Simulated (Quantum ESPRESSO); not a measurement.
Crystal: Be4Tl.

```
CELL_PARAMETERS angstrom
1.76090 1.01666 4.13240
-1.76090 1.01666 4.13240
0.00000 -2.03331 4.13240
ATOMIC_POSITIONS crystal
Be 0.50000 0.50000 0.00000
Be 0.00000 0.50000 0.50000
Be 0.50000 0.00000 0.50000
Be 0.50000 0.50000 0.50000
Tl 0.00000 0.00000 0.00000
```

The cell was built by a generator and needn't be a form met in nature.

Base run:

| Item | Value |
| --- | --- |
| Program | Quantum ESPRESSO 7.5 |
| Functional | PBE |
| Potentials or basis | SSSP 1.3 efficiency PBE |
| Cutoff | 748 eV |
| Density cutoff | 5987 eV |
| k mesh | 9 × 9 × 9 |
| Occupations | fermi-dirac, width 0.05 eV |
| Spin | no spin polarisation |

Its results: band gap on the k mesh none (metal or under the smearing width); pressure 193.8 GPa.

Task: The run is repeated on the same cell with these changes: functional from PBE to vdW-DF2; occupations from fermi-dirac, width 0.05 eV to fermi-dirac, width 0.1 eV. What comes out?

Result: Band gap on the k mesh none (metal or under the smearing width); pressure 199.8 GPa.

Caveats: the pressure on the cell as given is tens of GPa; the potentials were made for another functional, which shifts forces and pressure (some runs).

Wall time of the runs with 5 atoms in the input: PBE single point, 71 s; vdW-DF2 single point, 2.4 min. They ran on one thread of Intel Xeon 6975P-C (Granite Rapids). Launch command of the longer: `OMP_NUM_THREADS=1 pw.x -in pw.in > pw.out`. The times give a sense of scale, and aren't a controlled comparison. The hosts were shared, so the times are rough.
